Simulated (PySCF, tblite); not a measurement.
# C₅H₉BrF₂Si: geometry, infrared bands and NMR shifts

Aim: predict the infrared bands and NMR shifts of C₅H₉BrF₂Si (`FCC/C(=C\Br)[SiH2]CF`).

Programs: tblite 0.8.0 and PySCF 2.14.0, with density-fitted response routines of our own. Each step states its level of theory. These are calculated values for one molecule in the gas phase, unless marked as measured. Atoms are numbered from 0 throughout.

## 1. Starting geometry

18 atoms, charge 0, multiplicity 1; geometry from: force field or distance geometry start.

Bonds of the start (Å): F0–C1 1.42, C1–C2 1.48, C2–C3 1.48, C3–C4 1.30, C4–Br5 1.91, C3–Si6 1.87, Si6–C7 1.87, C7–F8 1.39, C1–H9 1.12, C1–H10 1.10, C2–H11 1.13, C2–H12 1.12, C4–H13 1.09, Si6–H14 1.46, Si6–H15 1.48, C7–H16 1.10, C7–H17 1.11.

## 2. Geometry optimisation with GFN2-xTB

What the job is given:

```
{"job": {"kind": "relax", "xc": "GFN2-xTB", "basis": "xTB"}, "charge": 0, "multiplicity": 1}
F      3.568700    -1.229600    -0.261600
C      2.622800    -0.171300    -0.372100
C      1.343900    -0.766700     0.075900
C      0.154300     0.109500     0.066300
C      0.093300     1.366700    -0.261700
Br     1.569000     2.406700    -0.872500
Si    -1.451200    -0.670400     0.624200
C     -2.903600     0.375500     0.088300
F     -2.905400     0.340400    -1.296400
H      3.053600     0.592700     0.317400
H      2.698200     0.102800    -1.433700
H      1.489800    -1.028100     1.163200
H      1.140600    -1.763400    -0.387700
H     -0.865100     1.886700    -0.217100
H     -1.458100    -0.984900     2.046100
H     -1.538500    -1.914700    -0.175800
H     -3.857500    -0.058500     0.431400
H     -2.763800     1.412800     0.454200
```

Started as:

```
$ OMP_NUM_THREADS=1 python probes_run.py task.json out
```

The driver reads the jobs from task.json and runs them one after another.

Standard output:

```text
step      E/eV     max force
  0    -830.28830    2.604
  1    -830.48467    1.116
  2    -830.57843    1.080
  3    -830.65475    0.911
  4    -830.73092    0.384
  5    -830.74116    0.260
  6    -830.75562    0.191
  7    -830.76198    0.259
  8    -830.76789    0.238
  9    -830.77251    0.146
 10    -830.77635    0.142
 11    -830.77900    0.159
 12    -830.78103    0.098
 13    -830.78253    0.082
 14    -830.78399    0.095
 15    -830.78553    0.134
 16    -830.78703    0.122
 17    -830.78848    0.101
 18    -830.79003    0.091
 19    -830.79171    0.106
 20    -830.79327    0.099
 21    -830.79453    0.103
 22    -830.79562    0.103
 23    -830.79683    0.083
 24    -830.79819    0.092
 25    -830.79952    0.093
 26    -830.80064    0.067
 27    -830.80150    0.062
 28    -830.80215    0.057
 29    -830.80262    0.045
 30    -830.80297    0.045
 31    -830.80327    0.039
 32    -830.80356    0.039
 33    -830.80389    0.049
 34    -830.80421    0.045
 35    -830.80453    0.043
 36    -830.80482    0.046
 37    -830.80513    0.046
 38    -830.80551    0.062
 39    -830.80593    0.057
 40    -830.80630    0.047
 41    -830.80654    0.035
 42    -830.80669    0.023
 43    -830.80683    0.026
 44    -830.80698    0.034
 45    -830.80720    0.043
 46    -830.80748    0.043
 47    -830.80777    0.044
 48    -830.80806    0.038
 49    -830.80834    0.043
 50    -830.80871    0.057
 51    -830.80920    0.059
 52    -830.80972    0.048
 53    -830.81012    0.044
 54    -830.81042    0.044
 55    -830.81069    0.040
 56    -830.81090    0.042
 57    -830.81113    0.034
 58    -830.81133    0.037
 59    -830.81145    0.033
 60    -830.81171    0.044
 61    -830.81208    0.049
 62    -830.81250    0.042
 63    -830.81279    0.037
 64    -830.81300    0.029
 65    -830.81320    0.033
 66    -830.81342    0.042
 67    -830.81369    0.043
 68    -830.81396    0.042
 69    -830.81421    0.042
 70    -830.81448    0.039
 71    -830.81476    0.043
 72    -830.81500    0.036
 73    -830.81522    0.034
 74    -830.81541    0.033
 75    -830.81560    0.028
 76    -830.81576    0.030
 77    -830.81591    0.028
 78    -830.81609    0.030
 79    -830.81633    0.034
 80    -830.81662    0.037
 81    -830.81689    0.040
 82    -830.81713    0.034
 83    -830.81736    0.035
 84    -830.81756    0.031
 85    -830.81781    0.032
 86    -830.81818    0.037
 87    -830.81850    0.044
 88    -830.81882    0.039
 89    -830.81916    0.039
 90    -830.81952    0.046
 91    -830.81992    0.055
 92    -830.82040    0.063
 93    -830.82104    0.069
 94    -830.82188    0.071
 95    -830.82282    0.058
 96    -830.82366    0.080
 97    -830.82452    0.067
 98    -830.82552    0.076
 99    -830.82687    0.072
100    -830.82869    0.054
101    -830.82953    0.108
102    -830.83126    0.076
103    -830.83193    0.054
104    -830.83240    0.069
105    -830.83270    0.052
106    -830.83312    0.056
107    -830.83367    0.063
108    -830.83398    0.037
109    -830.83422    0.029
110    -830.83437    0.031
111    -830.83448    0.028
112    -830.83459    0.023
113    -830.83469    0.024
114    -830.83479    0.020
115    -830.83491    0.022
116    -830.83503    0.023
117    -830.83514    0.030
118    -830.83525    0.027
119    -830.83536    0.020
120    -830.83547    0.020
121    -830.83556    0.018
122    -830.83562    0.028
123    -830.83567    0.020
124    -830.83575    0.016
125    -830.83587    0.025
126    -830.83601    0.036
127    -830.83618    0.040
128    -830.83639    0.040
129    -830.83670    0.046
130    -830.83718    0.047
131    -830.83779    0.064
132    -830.83479    0.283
133    -830.83860    0.045
134    -830.83898    0.044
135    -830.83969    0.120
136    -830.84044    0.052
137    -830.84091    0.043
138    -830.84217    0.155
139    -830.84331    0.061
140    -830.84430    0.065
141    -830.84001    0.379
142    -830.84733    0.081
143    -830.84963    0.077
144    -830.85236    0.384
145    -830.85844    0.077
146    -830.86326    0.112
147    -830.86852    0.402
148    -830.87588    0.183
149    -830.88079    0.174
150    -830.88510    0.420
151    -830.89197    0.127
152    -830.89620    0.280
153    -830.90197    0.374
154    -830.90575    0.178
155    -830.90917    0.149
156    -830.91286    0.181
157    -830.91542    0.117
158    -830.91894    0.120
159    -830.92372    0.162
160    -830.92791    0.213
161    -830.93617    0.232
162    -830.93198    0.719
163    -830.95001    0.265
164    -830.95763    0.194
165    -830.97542    0.387
166    -830.98280    0.223
167    -830.99275    0.198
168    -830.99667    0.253
169    -830.99986    0.285
170    -831.00351    0.106
171    -831.00487    0.096
172    -831.00612    0.073
173    -831.00703    0.108
174    -831.00862    0.114
175    -831.01180    0.128
176    -831.01359    0.125
177    -831.01550    0.098
178    -831.01835    0.119
179    -831.02101    0.129
180    -831.02352    0.170
181    -831.02569    0.131
182    -831.02742    0.133
183    -831.02958    0.118
184    -831.03104    0.091
185    -831.03265    0.077
186    -831.03363    0.092
187    -831.03498    0.110
188    -831.03639    0.089
189    -831.03784    0.099
190    -831.03935    0.111
191    -831.04168    0.148
192    -831.04429    0.133
193    -831.04665    0.129
194    -831.04793    0.137
195    -831.04962    0.085
196    -831.05064    0.066
197    -831.05203    0.056
198    -831.05257    0.071
199    -831.05320    0.071
200    -831.05374    0.049
201    -831.05440    0.044
202    -831.05475    0.044
203    -831.05503    0.034
204    -831.05520    0.032
205    -831.05532    0.024
206    -831.05542    0.020
207    -831.05555    0.016
208    -831.05570    0.019
209    -831.05584    0.020
210    -831.05594    0.016
211    -831.05601    0.016
212    -831.05607    0.014
213    -831.05612    0.013
214    -831.05616    0.011
215    -831.05620    0.013
216    -831.05623    0.011
217    -831.05625    0.011
218    -831.05627    0.011
219    -831.05630    0.010
220    -831.05637    0.019
221    -831.05649    0.029
222    -831.05672    0.037
223    -831.05703    0.036
224    -831.05735    0.044
225    -831.05767    0.041
226    -831.05795    0.039
227    -831.05823    0.041
228    -831.05850    0.032
229    -831.05872    0.037
230    -831.05889    0.046
231    -831.05916    0.038
232    -831.05949    0.033
233    -831.05970    0.034
234    -831.05984    0.034
235    -831.05998    0.033
236    -831.06015    0.028
237    -831.06029    0.026
238    -831.06036    0.019
239    -831.06042    0.015
240    -831.06048    0.014
241    -831.06053    0.013
242    -831.06056    0.009
```

The steps of the relaxation: (not every step is listed)

| step | energy from step 0 (eV) | largest force (eV/Å) |
| --- | --- | --- |
| 0 | 0.0000 | 2.6039 |
| 1 | -0.1964 | 1.1164 |
| 2 | -0.2901 | 1.0795 |
| 3 | -0.3664 | 0.9113 |
| 4 | -0.4426 | 0.3837 |
| 5 | -0.4529 | 0.2605 |
| 6 | -0.4673 | 0.1909 |
| 7 | -0.4737 | 0.2588 |
| 8 | -0.4796 | 0.2379 |
| 30 | -0.5147 | 0.0450 |
| 52 | -0.5214 | 0.0477 |
| 74 | -0.5271 | 0.0328 |
| 96 | -0.5354 | 0.0803 |
| 118 | -0.5469 | 0.0266 |
| 140 | -0.5560 | 0.0651 |
| 162 | -0.6437 | 0.7188 |
| 184 | -0.7427 | 0.0911 |
| 206 | -0.7671 | 0.0203 |
| 228 | -0.7702 | 0.0323 |
| 237 | -0.7720 | 0.0263 |
| 238 | -0.7721 | 0.0193 |
| 239 | -0.7721 | 0.0152 |
| 240 | -0.7722 | 0.0137 |
| 241 | -0.7722 | 0.0131 |
| 242 | -0.7723 | 0.0095 |

Close pairs (by a distance rule), those that changed most:

| bond | before (Å) | after (Å) | change (Å) |
| --- | --- | --- | --- |
| Si6–C7 | 1.868 | 1.921 | +0.052 |
| F0–C1 | 1.424 | 1.377 | -0.046 |
| C1–C2 | 1.480 | 1.523 | +0.043 |
| C2–H11 | 1.128 | 1.092 | -0.036 |
| C3–Si6 | 1.870 | 1.900 | +0.030 |
| C2–H12 | 1.118 | 1.092 | -0.026 |
| C3–C4 | 1.301 | 1.324 | +0.024 |
| C2–C3 | 1.477 | 1.500 | +0.023 |

The next job starts from the end point, and lists it.

## 3. Infrared spectrum with GFN2-xTB

What the job is given:

```
{"job": {"kind": "ir", "xc": "GFN2-xTB", "basis": "xTB"}, "charge": 0, "multiplicity": 1}
F      1.583548    -2.037272    -0.435611
C      2.288000    -0.860902    -0.305451
C      1.580351     0.070054     0.670206
C      0.250951     0.501981     0.125393
C      0.004274     1.735661    -0.288368
Br     1.253795     3.174389    -0.235369
Si    -1.068567    -0.853558    -0.048379
C     -2.798452    -0.035864     0.118610
F     -3.018854     0.834012    -0.933343
H      3.286638    -1.130405     0.051514
H      2.351727    -0.421460    -1.305822
H      2.230134     0.928132     0.851636
H      1.431928    -0.463685     1.611201
H     -0.939182     2.054888    -0.697079
H     -0.934902    -1.789640     1.068684
H     -0.988895    -1.478835    -1.366613
H     -3.601563    -0.773638     0.075655
H     -2.919690     0.552461     1.031481
```

Standard output:

```text
mode    cm-1     km/mol
  1      27.4      1.43
  2      45.8      4.70
  3      74.2      4.32
  4      92.6      8.42
  5      99.3      1.34
  6     152.8      0.12
  7     159.4      4.70
  8     200.5      5.17
  9     233.9      6.05
 10     287.2     12.27
 11     308.4      5.51
 12     403.6      6.91
 13     486.5     71.71
 14     561.0     21.58
 15     618.2     10.23
 16     647.8     25.41
 17     670.1     49.01
 18     681.7     37.47
 19     720.3     63.96
 20     741.5    178.53
 21     783.8    279.11
 22     797.2     10.46
 23     870.8      5.99
 24     939.1     81.37
 25    1026.9     38.30
 26    1045.9     39.45
 27    1068.3     24.54
 28    1117.7     25.54
 29    1182.3      3.99
 30    1206.1     21.78
 31    1222.6     13.57
 32    1265.2     66.90
 33    1278.2      1.61
 34    1311.7     13.93
 35    1323.1      4.70
 36    1445.7      3.58
 37    1448.4      2.86
 38    1454.9      7.50
 39    1632.0    159.78
 40    2272.3    245.21
 41    2293.2    241.41
 42    2952.0     19.10
 43    2956.0     37.87
 44    2957.1     18.28
 45    2973.7     27.40
 46    2983.1     25.47
 47    2987.7     29.06
 48    3106.5      6.27
```

The strongest bands and the atoms that carry them (share of the mass-weighted mode):

| cm⁻¹ | km/mol | atoms |
| --- | --- | --- |
| 486 | 71.7 | H14 27 %, H15 22 %, Si6 21 % |
| 742 | 178.5 | H14 39 %, H15 23 %, Si6 17 % |
| 784 | 279.1 | H16 20 %, H15 17 %, C7 16 %, Si6 16 % |
| 939 | 81.4 | C1 29 %, F0 16 %, H11 15 %, H9 13 % |
| 1265 | 66.9 | H13 67 %, C3 13 %, H11 11 % |
| 1632 | 159.8 | C3 57 %, C4 40 % |
| 2272 | 245.2 | H14 96 % |
| 2293 | 241.4 | H15 96 % |

## 4. NMR shieldings: PBE0/pcSseg-1

The job, as its differences from that of step 3:

```diff
@@ -1,2 +1,2 @@
-{"job": {"kind": "ir", "xc": "GFN2-xTB", "basis": "xTB"}, "charge": 0, "multiplicity": 1}
+{"job": {"kind": "nmr", "xc": "PBE0", "basis": "pcSseg-1"}, "charge": 0, "multiplicity": 1}
 F      1.583548    -2.037272    -0.435611
```

With the program's defaults for keys left out, this is: GIAO PBE0/pcSseg-1 NMR shielding, non-relativistic, gas phase.

Standard output:

```text
coarse grid: 72496 points
cycle   1  E = -3258.0013805661  dE = -3.238e-01  |g| = 9.196e-01  |ddm| = 3.892e+00
cycle   2  E = -3257.9527000344  dE =  4.868e-02  |g| = 9.329e-01  |ddm| = 1.044e+00
cycle   3  E = -3258.0681693590  dE = -1.155e-01  |g| = 2.271e-01  |ddm| = 7.536e-01
cycle   4  E = -3258.0762797748  dE = -8.110e-03  |g| = 5.847e-02  |ddm| = 1.878e-01
cycle   5  E = -3258.0769033320  dE = -6.236e-04  |g| = 2.411e-02  |ddm| = 6.431e-02
cycle   6  E = -3258.0770358853  dE = -1.326e-04  |g| = 4.014e-03  |ddm| = 2.051e-02
cycle   7  E = -3258.0770391745  dE = -3.289e-06  |g| = 9.382e-04  |ddm| = 4.238e-03
final grid: 152600 points
cycle   8  E = -3258.0770760784  dE = -1.869e-08  |g| = 1.065e-03  |ddm| = 3.101e-03
cycle   9  E = -3258.0770759235  dE =  1.549e-07  |g| = 1.338e-03  |ddm| = 1.921e-03
cycle  10  E = -3258.0770763436  dE = -4.200e-07  |g| = 2.070e-04  |ddm| = 1.103e-03
cycle  11  E = -3258.0770763532  dE = -9.645e-09  |g| = 2.192e-05  |ddm| = 1.704e-04
cycle  12  E = -3258.0770763533  dE = -1.014e-10  |g| = 1.014e-05  |ddm| = 2.848e-05
converged SCF energy = -3258.0770763533

GIAO shielding tensors (ppm)
atom      isotropic    diamagn.    paramagn.     s11        s22        s33       span
  0 F      414.556     476.433     -61.877    372.755    409.495    461.417     88.662
  1 C       98.337     241.117    -142.780     62.330     83.440    149.241     86.912
  2 C      145.468     246.411    -100.943    135.613    145.959    154.831     19.218
  3 C       39.167     262.707    -223.541    -68.213     20.258    165.454    233.667
  4 C       47.793     250.840    -203.046    -47.540     78.483    112.437    159.978
  5 Br    2098.186    3123.221   -1025.035   1404.489   2160.068   2730.002   1325.514
  6 Si     397.600     881.075    -483.475    367.615    402.365    422.821     55.207
  7 C      106.533     249.019    -142.486     58.624     84.851    176.123    117.499
  8 F      475.312     474.793       0.519    414.841    490.445    520.650    105.809
  9 H       26.662      26.576       0.086     21.536     27.385     31.066      9.530
 10 H       27.140      28.561      -1.422     22.183     28.636     30.601      8.418
 11 H       28.442      30.398      -1.956     22.242     29.281     33.802     11.560
 12 H       29.005      30.001      -0.996     26.163     27.142     33.711      7.548
 13 H       24.755      31.161      -6.406     17.084     25.074     32.105     15.021
 14 H       27.568      30.004      -2.437     23.749     27.164     31.790      8.041
 15 H       26.980      29.454      -2.474     23.236     26.220     31.485      8.250
 16 H       26.719      27.823      -1.104     22.153     26.645     31.358      9.206
 17 H       26.652      29.952      -3.300     22.768     26.376     30.810      8.042
```

Run time: 1.7 min. Hardware: 1 thread of Arm Neoverse N1, shared host; peak memory 1 GiB.

The references, computed at this level on geometries of the same kind, shield at (ppm): 1H TMS 31.72, 13C TMS 186.9, 29Si TMS 349.2, 19F CFCl3 170.9, 79Br HBr 2622. Their shielding less the atom's gives the shift. The references are single molecules in the gas phase, so shifts against H2O, NH3, PH3, H3PO4 or CFCl3 are not on the usual liquid scales and can be off by tens of ppm. Atoms listed in one row are averaged.

| atoms | environment | σ (ppm) | δ (ppm) | δ scaled to CDCl3 |
| --- | --- | --- | --- | --- |
| C3 | fully substituted alkene carbon | 39.2 | 147.8 | 142.3 |
| C4 | alkene CH | 47.8 | 139.1 | 119.0 |
| C1 | sp3 CH2 bonded to F | 98.3 | 88.6 | 84.5 |
| C7 | sp3 CH2 bonded to F and Si | 106.5 | 80.4 | 76.5 |
| C2 | allylic sp3 CH2 | 145.5 | 41.5 | 38.5 |
| H13 | hydrogen on an alkene CH | 24.75 | 6.96 | 6.67 |
| H16, H17 | hydrogen on an sp3 CH2 bonded to F and Si | 26.69 | 5.03 | 4.85 |
| H9, H10 | hydrogen on an sp3 CH2 bonded to F | 26.90 | 4.82 | 4.65 |
| H14, H15 | hydrogen on a silicon bonded to 2 C | 27.27 | 4.44 | – |
| H11, H12 | hydrogen on an allylic sp3 CH2 | 28.72 | 2.99 | 2.93 |
| F0 | fluorine on an sp3 carbon | 414.6 | -243.6 | – |
| F8 | fluorine on an sp3 carbon | 475.3 | -304.4 | – |
| Br5 | bromine bonded to C | 2098 | 524 | – |
| Si6 | silicon bonded to 2 C, 2 H | 397.6 | -48.4 | – |

The scaled column applies a straight-line fit of computed shieldings to shifts measured in CDCl3, with any fitted terms for Cl, Br or S neighbours, and one for carbons that bear F (root-mean-square error 0.16 ppm for H, 1.9 ppm for C).

Charges from the same density, by scheme (e):

| atoms | Mulliken | IAO | Hirshfeld | ESP fit |
| --- | --- | --- | --- | --- |
| F0 | -0.34 | -0.33 | -0.10 | -0.26 |
| C1 | 0.16 | 0.04 | 0.03 | 0.16 |
| C2 | -0.18 | -0.28 | -0.08 | -0.12 |
| C3 | -0.51 | -0.27 | -0.09 | 0.04 |
| C4 | -0.03 | -0.21 | -0.05 | -0.38 |
| Br5 | -0.13 | -0.01 | -0.02 | -0.03 |
| Si6 | 0.72 | 0.76 | 0.33 | 0.36 |
| C7 | -0.16 | -0.24 | -0.07 | -0.14 |
| F8 | -0.35 | -0.33 | -0.12 | -0.22 |

Mayer bond orders: F0–C1 0.86, C1–C2 1.03, C2–C3 1.03, C3–C4 1.88, C4–Br5 1.03, C3–Si6 0.82, Si6–C7 0.89, C7–F8 0.82.

## 5. Outcome

```
                                                              quantity                               value
                             strongest single infrared mode (GFN2-xTB)                784 cm⁻¹, 279 km/mol
                                          zero-point energy (GFN2-xTB)                       78.8 kcal/mol
                                13C shifts against TMS (PBE0/pcSseg-1)  147.8, 139.1, 88.6, 80.4, 41.5 ppm
1H shifts against TMS (PBE0/pcSseg-1, means over atoms taken as alike)    6.96, 5.03, 4.82, 4.44, 2.99 ppm
                              19F shifts against CFCl3 (PBE0/pcSseg-1)                  -243.6, -304.4 ppm
                               79Br shifts against HBr (PBE0/pcSseg-1)                             524 ppm
                               29Si shifts against TMS (PBE0/pcSseg-1)                           -48.4 ppm
```

**Reading.** Over 242 steps the energy fell by 0.772 eV; of the close pairs, Si6–C7 changed most, 1.868 to 1.921 Å. All 48 modes are real, so the xTB geometry is a minimum. The strongest single mode, at 784 cm⁻¹, has its largest shares on H16, H15, C7 and Si6 (the list is cut at 4 atoms). GFN2-xTB is a fitted tight-binding method: band positions and strengths are rough. Its intensities can rank the bands wrongly. C4 stands next to heavy halogen, whose spin-orbit shielding this run leaves out, so the computed shift lies too far downfield, most of all for carbon beside Br or I. H13 (hydrogen on an alkene CH) lies farthest downfield among hydrogen, at 6.96 ppm; olefinic region. At PBE0/pcSseg-1: The largest span, 1326 ppm, is at Br5, where the paramagnetic term is -1025 ppm. Spin-orbit coupling is left out, which matters for shieldings and couplings at and beside the heavy atoms.
